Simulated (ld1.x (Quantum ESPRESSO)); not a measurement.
**Pseudopotential generation for Zr: PAW, LDA (PZ)**

Task: generate the file, and judge it by its errors in other configurations, its logarithmic derivatives, its ghosts and its cutoff.

Program: ld1.x (Quantum ESPRESSO) 7.5. Reference atom: LDA (PZ), scalar-relativistic, spherical and spin-unpolarised. All values are calculated.

## Step 1: Starting point

The settings as typed:

- element: zirconium (Zr, Z = 40)
- type: PAW
- frozen core: [Ar] 3d10 4s2
- valence charge: 10
- reference configuration: 4p6 4d2 5s1 5p0 (charge +1)
- partial waves: 5s (bound): rcut 2.40, rcutus 3.05 bohr; 5s channel at 1.2 Ry: rcut 2.40, rcutus 3.05 bohr; 4p (bound): rcut 2.25, rcutus 2.50 bohr; 5p (bound, empty): rcut 2.25, rcutus 2.50 bohr; 4d (bound): rcut 1.45, rcutus 1.70 bohr; 4d channel at -0.35 Ry: rcut 1.45, rcutus 1.70 bohr
- local potential: all-electron potential smoothed inside 3.24 bohr (lloc = -1)
- core correction: Bessel-smoothed model core inside 0.80 bohr
- augmentation charge: GAUSS, radius 1.45 bohr

An earlier all-electron run gives the scale for the radii.

All-electron outer shells of the reference configuration (LDA (PZ), scalar-relativistic, ld1.x):

```csv
shell,level (eV),outermost node (bohr),outermost maximum (bohr)
3d,-181.72,–,0.35
4s,-61.27,0.55,1.08
4p,-39.25,0.56,1.17
5s,-10.22,1.46,2.96
4d,-10.19,0.58,1.59
5p,-6.44,1.68,3.66
```

## Step 2: Generation

Contents of Zr.in:

```
 &input
   title='Zr', zed=40., rel=1, dft='PZ', iswitch=3,
   config='[Kr] 4d2 5s1 5p0',
   nld=3, rlderiv=3.50, eminld=-5.0, emaxld=5.0, deld=0.02
 /
 &inputp
   pseudotype=3, lpaw=.true., tm=.true., lloc=-1, rcloc=3.24,
   nlcc=.true., new_core_ps=.true., rcore=0.80,
   which_augfun='GAUSS', rmatch_augfun=1.45,
   file_pseudopw='Zr.UPF', file_wfcaegen='ae.wfc', file_wfcncgen='nc.wfc', file_beta='beta', file_chi='chi', file_wfcusgen='us.wfc'
 /
6
5S  1  0   1.00   0.00  2.40  3.05  0.0
5S  1  0   0.00   1.20  2.40  3.05  0.0
4P  2  1   6.00   0.00  2.25  2.50  0.0
5P  3  1   0.00   0.00  2.25  2.50  0.0
4D  3  2   2.00   0.00  1.45  1.70  0.0
4D  3  2   0.00  -0.35  1.45  1.70  0.0
 &test
   configts(1)='4p6 4d2 5s1 5p0'
 /
```

The run is started by

```sh
$ ld1.x < Zr.in > Zr.out
```

Output in Zr.out (without the banner and most projector matrices):

```text
     Program LD1 v.7.5
     --------------------------- All-electron run ----------------------------

     Zr
     scalar relativistic calculation

     atomic number is 40.00
     dft =PZ   lsd =0 sic =0 latt =0  beta=0.20 tr2=1.0E-14
     Exchange-correlation= PZ
                           (   1   1   0   0   0   0   0)
     mesh =1225 r(mesh) = 100.59681 a.u. xmin = -7.00 dx = 0.01250
     1 Ry =  13.60569312 eV, c = 137.03599908

     n l     nl                  e(Ry)          e(Ha)          e(eV)
     1 0     1S 1( 2.00)     -1308.7141      -654.3570    -17805.9623
     2 0     2S 1( 2.00)      -181.8043       -90.9021     -2473.5734
     2 1     2P 1( 6.00)      -162.3094       -81.1547     -2208.3325
     3 0     3S 1( 2.00)       -30.1647       -15.0824      -410.4120
     3 1     3P 1( 6.00)       -23.8146       -11.9073      -324.0135
     4 0     4S 1( 2.00)        -4.5032        -2.2516       -61.2688
     4 1     4P 1( 6.00)        -2.8850        -1.4425       -39.2519
     3 2     3D 1(10.00)       -13.3559        -6.6779      -181.7157
     4 2     4D 1( 2.00)        -0.7488        -0.3744       -10.1878
     5 0     5S 1( 1.00)        -0.7514        -0.3757       -10.2234
     5 1     5P 1( 0.00)        -0.4733        -0.2366        -6.4391

     final scf error:  2.5E-15 reached in  34 iterations

     Etot =   -7188.652329 Ry,   -3594.326165 Ha,  -97806.597558 eV

     Ekin =    7389.314207 Ry,    3694.657104 Ha,  100536.741491 eV
     Encl =  -17298.341892 Ry,   -8649.170946 Ha, -235355.931325 eV
     Eh   =    2939.858526 Ry,    1469.929263 Ha,   39998.812935 eV
     Exc  =    -219.483170 Ry,    -109.741585 Ha,   -2986.220658 eV

     normalization and overlap integrals

     s(1S/1S) =  1.000000  <r> =   0.0371  <r2> =    0.0019  r(max) =   0.0241
     s(2S/2S) =  1.000000  <r> =   0.1628  <r2> =    0.0312  r(max) =   0.1368
     s(2P/2P) =  1.000000  <r> =   0.1418  <r2> =    0.0246  r(max) =   0.1093
     s(3S/3S) =  1.000000  <r> =   0.4594  <r2> =    0.2420  r(max) =   0.4111
     s(3P/3P) =  1.000000  <r> =   0.4628  <r2> =    0.2497  r(max) =   0.4010
     s(4S/4S) =  1.000000  <r> =   1.2116  <r2> =    1.6667  r(max) =   1.0764
     s(4P/4P) =  1.000000  <r> =   1.3674  <r2> =    2.1484  r(max) =   1.1748
     s(3D/3D) =  1.000000  <r> =   0.4528  <r2> =    0.2481  r(max) =   0.3451
     s(4D/4D) =  1.000000  <r> =   2.1419  <r2> =    5.5684  r(max) =   1.5859
     s(5S/5S) =  1.000000  <r> =   3.3916  <r2> =   12.9728  r(max) =   2.9628
     s(5P/5P) =  1.000000  <r> =   4.2106  <r2> =   20.0460  r(max) =   3.6642

     ------------------------ End of All-electron run ------------------------

     --------------------- Generating PAW atomic setup --------------------

      Generating local potential from pseudized AE potential:
      Matching radius rcloc =   3.2400

      Local pseudo, rcloc= 3.274 Estimated cut-off energy=     2.16 Ry

      Computing core charge for nlcc:

       r > 0.81 : true rho core
      Core charge pseudized with two Bessel functions
      Integrated core pseudo-charge :  15.03
      Wfc-us  5S rcutus= 3.038  Estimated cut-off energy=     4.85 Ry
      Wfc-us  5S rcutus= 3.038  Estimated cut-off energy=     8.82 Ry
      Wfc-us  4P rcutus= 2.487  Estimated cut-off energy=    14.07 Ry
      Wfc-us  5P rcutus= 2.487  Estimated cut-off energy=    26.61 Ry
      Wfc-us  4D rcutus= 1.709  Estimated cut-off energy=    38.18 Ry
      Wfc-us  4D rcutus= 1.709  Estimated cut-off energy=    39.04 Ry

     Required augmentation: GAUSS   radius:    1.450000
     Message from routine us2paw:
     GAUSS augmentation functions are ususally harder than BESSEL; use BESSEL instead unless you have discontinuity in local potential

     Estimated PAW energy = -268.092616 Ryd

     The PAW screened D coefficients
     0.52215     0.55677     0.00000     0.00000     0.00000     0.00000
     0.55677     0.64172     0.00000     0.00000     0.00000     0.00000
     0.00000     0.00000    -2.66204    -0.59452     0.00000     0.00000
     0.00000     0.00000    -0.59452    -1.34340     0.00000     0.00000
     0.00000     0.00000     0.00000     0.00000    -1.46339    -1.18465
     0.00000     0.00000     0.00000     0.00000    -1.18465    -0.96335

     The PAW descreened D coefficients (US)
    -0.03183    -0.03089     0.00000     0.00000     0.00000     0.00000
    -0.03089     0.03553     0.00000     0.00000     0.00000     0.00000
     0.00000     0.00000    -0.58698    -1.42602     0.00000     0.00000
     0.00000     0.00000    -1.42602    -2.72245     0.00000     0.00000
     0.00000     0.00000     0.00000     0.00000    -1.29421    -1.03818
     0.00000     0.00000     0.00000     0.00000    -1.03818    -0.83670

     ------------------- End of pseudopotential generation -------------------

     [... the all-electron block is printed once more ...]


     Computing logarithmic derivative in   3.50745
     Computing logarithmic derivative in   3.50745
     Computing the partial wave expansion
     R is outside the sphere for l=    0 j= 0.00
     R is outside the sphere for l=    0 j= 0.00
     R is outside the sphere for l=    1 j= 0.00
     R is outside the sphere for l=    1 j= 0.00
     R is outside the sphere for l=    2 j= 0.00
     R is outside the sphere for l=    2 j= 0.00

     ---------------------- Testing the pseudopotential ----------------------

     Zr
     scalar relativistic calculation

     atomic number is 40.00   valence charge is 10.00
     dft = SLA  PZ   NOGX NOGC   lsd =0 sic =0 latt =0  beta=0.20 tr2=1.0E-14
     mesh =1225 r(mesh) = 100.59681 xmin = -7.00 dx = 0.01250

     n l     nl             e AE (Ry)        e PS (Ry)    De AE-PS (Ry)
     2 1     4P   1( 6.00)       -2.88496       -2.88496        0.00000
     3 2     4D   1( 2.00)       -0.74879       -0.74879        0.00000
     1 0     5S   1( 1.00)       -0.75141       -0.75141        0.00000
     3 1     5P   1( 0.00)       -0.47326       -0.47326        0.00000

     eps = 6.4E-16  iter =  3

     Etot =   -7188.652329 Ry,   -3594.326165 Ha,  -97806.597558 eV
     Etotps =  -268.092617 Ry,    -134.046309 Ha,   -3647.585882 eV

     Ekin =     101.495071 Ry,      50.747535 Ha,    1380.910789 eV
     Encl =    -193.211661 Ry,     -96.605830 Ha,   -2628.778561 eV
     Ehrt =      43.107142 Ry,      21.553571 Ha,     586.502546 eV
     Ecxc =    -219.483170 Ry,    -109.741585 Ha,   -2986.220655 eV
     (Ecc =     -43.278430 Ry,     -21.639215 Ha,    -588.833042 eV)

     ---------------------- End of pseudopotential test ----------------------
```

Wall time 1.1 s (1 thread, shared host). (Generation and the later configuration tests together.)

Partial waves on a coarse radial grid (AE all-electron, PS pseudo):

```tsv
r (bohr)	4p AE	4p PS
0.152	0.0936	0.0217
0.305	-0.4804	0.0845
0.458	-0.3160	0.1803
0.610	0.1410	0.2961
0.762	0.5526	0.4181
0.915	0.8193	0.5325
1.068	0.9431	0.6254
1.220	0.9620	0.6871
1.372	0.9149	0.7135
1.525	0.8314	0.7046
1.678	0.7325	0.6647
1.830	0.6318	0.6024
1.982	0.5363	0.5270
2.135	0.4492	0.4476
2.288	0.3726	0.3726
2.440	0.3071	0.3071
2.592	0.2516	0.2516
2.745	0.2048	0.2048
2.898	0.1661	0.1661
3.050	0.1344	0.1344
3.202	0.1084	0.1084
3.355	0.0870	0.0870
3.508	0.0697	0.0697
3.660	0.0558	0.0558
3.812	0.0446	0.0446
3.965	0.0355	0.0355
```

## Step 3: Configuration tests

Contents of Zr.test.in:

```
 &input
   title='Zr', zed=40., rel=1, dft='PZ', iswitch=2,
   config='[Kr] 4d2 5s1 5p0'
 /
 &test
   file_pseudo='Zr.UPF', nconf=10,
   configts(1)='4p6 4d2 5s1 5p0',
   configts(2)='4p6 4d2 5s2 5p0',
   configts(3)='4p6 4d2 5s0 5p0',
   configts(4)='4p6 4d1 5s0 5p0',
   configts(5)='4p6 4d2 5s1.5 5p0',
   configts(6)='4p6 4d3 5s1 5p0',
   configts(7)='4p6 4d1 5s2 5p1',
   configts(8)='4p6 4d2 5s0 5p1',
   configts(9)='4p6 4d2 5s1 5p0', lsdts(9)=1,
   configts(10)='4p6 4d2 5s2 5p0', lsdts(10)=1
 /
```

The run is started by

```sh
$ ld1.x < Zr.test.in > Zr.test.out
```

Zr.test.out, the pseudopotential blocks:

```text
     ---------------------- Testing the pseudopotential ----------------------

     Zr
     scalar relativistic calculation

     atomic number is 40.00   valence charge is 10.00
     dft =SLA  PZ   NOGX NOGC   lsd =0 sic =0 latt =0  beta=0.20 tr2=1.0E-14
     mesh =1225 r(mesh) = 100.59681 xmin = -7.00 dx = 0.01250

     n l     nl             e AE (Ry)        e PS (Ry)    De AE-PS (Ry)
     2 1     4P   1( 6.00)       -2.88496       -2.88496        0.00000
     3 2     4D   1( 2.00)       -0.74879       -0.74879        0.00000
     1 0     5S   1( 1.00)       -0.75141       -0.75141        0.00000
     3 1     5P   1( 0.00)       -0.47326       -0.47326        0.00000

     eps = 6.4E-16  iter =  3

     Etot =   -7188.652329 Ry,   -3594.326165 Ha,  -97806.597558 eV
     Etotps =  -268.092617 Ry,    -134.046309 Ha,   -3647.585882 eV

     Ekin =     101.495071 Ry,      50.747535 Ha,    1380.910789 eV
     Encl =    -193.211661 Ry,     -96.605830 Ha,   -2628.778561 eV
     Ehrt =      43.107142 Ry,      21.553571 Ha,     586.502546 eV
     Ecxc =    -219.483170 Ry,    -109.741585 Ha,   -2986.220655 eV
     (Ecc =     -43.278430 Ry,     -21.639215 Ha,    -588.833042 eV)

     ---------------------- End of pseudopotential test ----------------------
```

9 tests gave no usable energy difference (4p6 4d2 5s2 5p0; 4p6 4d2 5s0 5p0; 4p6 4d1 5s0 5p0; 4p6 4d2 5s1.5 5p0; others); the test run stopped with "negative rho".

## Step 4: Logarithmic derivatives

Taken from the files of the generation run. The phase is arctan(r·u′/u) with u = r·R, unwrapped, with energies in Ry. A pole is an energy at which the radial function vanishes at the test radius. The pseudo phase is shifted by a multiple of π to meet the all-electron one at the reference energy. Levels narrower than the energy grid can be missing from the poles. n/a: a narrow level or a reset projector energy made the automatic matching unsafe. The last column is the largest difference on the grid between −1 and +1 Ry.

```tsv
channel	radius (bohr)	reference (Ry)	poles AE	poles PS	window around the reference with phases within 0.05 rad (Ry)	largest difference near zero (rad)
s	3.51	-0.75	0.25	0.25, 3.18	n/a	n/a
p	3.51	-0.47	-2.87, 1.03	-2.87, 1.03	below 3.0	0.000
d	3.51	-0.75	-0.56, 2.58	-0.56, 2.61	below 4.2	0.004
```

Phases (rad) along the scan:

```tsv
E (Ry)	d AE	d PS	s AE	s PS
-5.00	1.436	1.436	1.425	-1.715
-4.48	1.427	1.427	-1.689	-1.726
-3.96	1.417	1.417	-1.738	-1.739
-3.44	1.403	1.403	-1.756	-1.758
-2.92	1.385	1.385	-1.782	-1.783
-2.40	1.359	1.359	-1.823	-1.824
-1.88	1.317	1.317	-1.899	-1.899
-1.36	1.218	1.218	-2.105	-2.106
-0.84	-0.209	-0.209	-3.406	-3.406
-0.32	-1.732	-1.732	-4.506	-4.506
0.20	-1.981	-1.981	-4.701	-4.702
0.72	-2.872	-2.869	-4.799	-4.799
1.24	-4.294	-4.291	-4.893	-4.893
1.76	-4.569	-4.566	-5.060	-5.062
2.28	-4.673	-4.670	-5.737	-5.806
2.80	-4.739	-4.734	-7.309	-7.421
3.32	-4.799	-4.791	-7.636	-10.443
3.84	-4.879	-4.860	-7.742	-10.867
4.36	-5.057	-4.987	-7.799	-10.937
4.88	-6.103	-5.460	-7.837	-10.981
```

## Step 5: Cutoff and ghost test in a Bessel basis

A separate test, outside the generator: the pseudo-atom's Hamiltonian at the reference potential is diagonalised in spherical Bessel functions j_l(qr) that vanish at 20 bohr, with q² up to the cutoff.

All-electron valence levels (Ry): 5s -0.7514, 4p -2.8850, 5p -0.4733, 4d -0.7488. The lowest levels of each channel (Ry) by cutoff; the last column sums, over occupied levels, occupation times the distance from the level at 400 Ry. A positive value is a state of the box, at any cutoff.

```tsv
cutoff (Ry)	s #1	p #1	p #2	d #1	f #1	Σ f·Δε (mRy)
8	-0.7515	-2.8613	-0.4031	-0.5089	-0.0692	622.3
12	-0.7516	-2.8833	-0.4214	-0.6096	-0.0692	288.5
18	-0.7516	-2.8847	-0.4629	-0.7050	-0.0692	89.6
25	-0.7516	-2.8849	-0.4726	-0.7384	-0.0692	21.2
30	-0.7516	-2.8849	-0.4730	-0.7464	-0.0692	5.1
35	-0.7516	-2.8850	-0.4733	-0.7484	-0.0692	0.9
45	-0.7516	-2.8850	-0.4733	-0.7487	-0.0692	0.4
400	-0.7516	-2.8850	-0.4734	-0.7489	-0.0692	0.0
```

The sum stays within 10 mRy from 30 Ry and within 1 mRy from 35 Ry. The sum leaves out empty levels, which can need more. Ghost test: no level below the all-electron spectrum of its channel (s, p, d, f tested).

## Step 6: Outcome

| quantity | value |
| --- | --- |
| cutoffs for 10 and 1 mRy, occupied levels | 30 Ry and 35 Ry |
| bound ghosts | none found |
| configuration tests | no usable energy difference |
| largest phase difference near zero energy, channels read | 0.004 rad |
| lowest eigenvalue of the overlap (Bessel basis) | 0.093 (p) |

In words: The test run broke off, so the later configurations were never tried; no test gave an energy difference. The potential is soft on the atom at that tolerance: the looser tolerance needs 30 Ry. The slowest level is 4d: taken alone it needs 35 Ry to come within 1 mRy, against 15 Ry for 4p. The Bessel-basis test finds no level below the valence levels. Near zero energy the phases of the channels with partial waves that could be evaluated agree within 0.004 rad. These are tests on the free atom; a crystal test is still owed.
